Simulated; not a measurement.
This script makes vertical energies of changing the electron count of C2H6AlB, SMILES B[C](=C)[AlH2] with the program's Python interface.

`ip_c2h6alb.py`
```python
# -*- coding: utf-8 -*-
"""Vertical ionisation energy of C2H6AlB."""

import dft as az


def total_energy(molecule, charge=0, unpaired=0):
    calc = (
        molecule.calculation()
        .basis(gaussian="def2-TZVPP")
        .functional("HF")
    )
    if charge:
        calc = calc.charge(charge)
    if unpaired:
        calc = calc.spin("collinear", total=unpaired)
    return calc.run(threads=1).report["free_energy_ev"]

GEOMETRY = """
B    -1.35830    0.24990   -0.74480
C    -0.02860   -0.16030   -0.16910
C     0.61200   -1.18550   -0.71020
Al    0.78540    0.84100    1.37460
H    -1.87730   -0.27800   -1.69830
H    -1.98950    1.22220   -0.28260
H     0.27780   -1.73580   -1.54210
H     1.63960   -1.47960   -0.29240
H     2.11950    0.41550    2.04610
H    -0.09760    2.05940    2.02180
"""


def main():
    geometry = az.Crystal.molecule()
    for line in GEOMETRY.strip().splitlines():
        symbol, *xyz = line.split()
        geometry = geometry.atom(symbol, [float(v) for v in xyz])

    # delta-SCF style differences, no relaxation
    parent = total_energy(geometry, 0, 0)
    cation = total_energy(geometry, 1, 1)
    print(f"E(N)   = {parent:.5f} eV")
    print(f"E(N-1) = {cation:.5f} eV  (1 unpaired)")
    print(f"vertical ionisation energy {cation - parent:.3f} eV")


if __name__ == "__main__":
    main()
```

What does it cost to change the electron count at this fixed geometry?

At this unrelaxed geometry removing an electron costs 8.96 eV.

The run itself:

```console
$ python ip_c2h6alb.py
E(N)   = -9410.07856 eV
E(N-1) = -9401.12237 eV  (1 unpaired)
vertical ionisation energy 8.956 eV
```

Notes:
- Total energies depend on the basis set; only differences at equal settings carry meaning.
- The geometry is a force-field or estimated start, not a minimum of this method, and the basis set is short of its limit. All parts are taken at fixed geometry, without zero-point energy. At an unrelaxed start these energies can be a whole eV from those at the minimum, and a small affinity can change sign.
- The expectation value of S² is noticeably off S(S+1) in at least one run, so that state is spin-contaminated.
- Hartree-Fock leaves correlation out, so bond, atomisation and ionisation energies come out well too low.
- It ran for 43 s on 1 thread of Arm Neoverse V2, with other jobs on the host, peak memory 0.74 GiB.
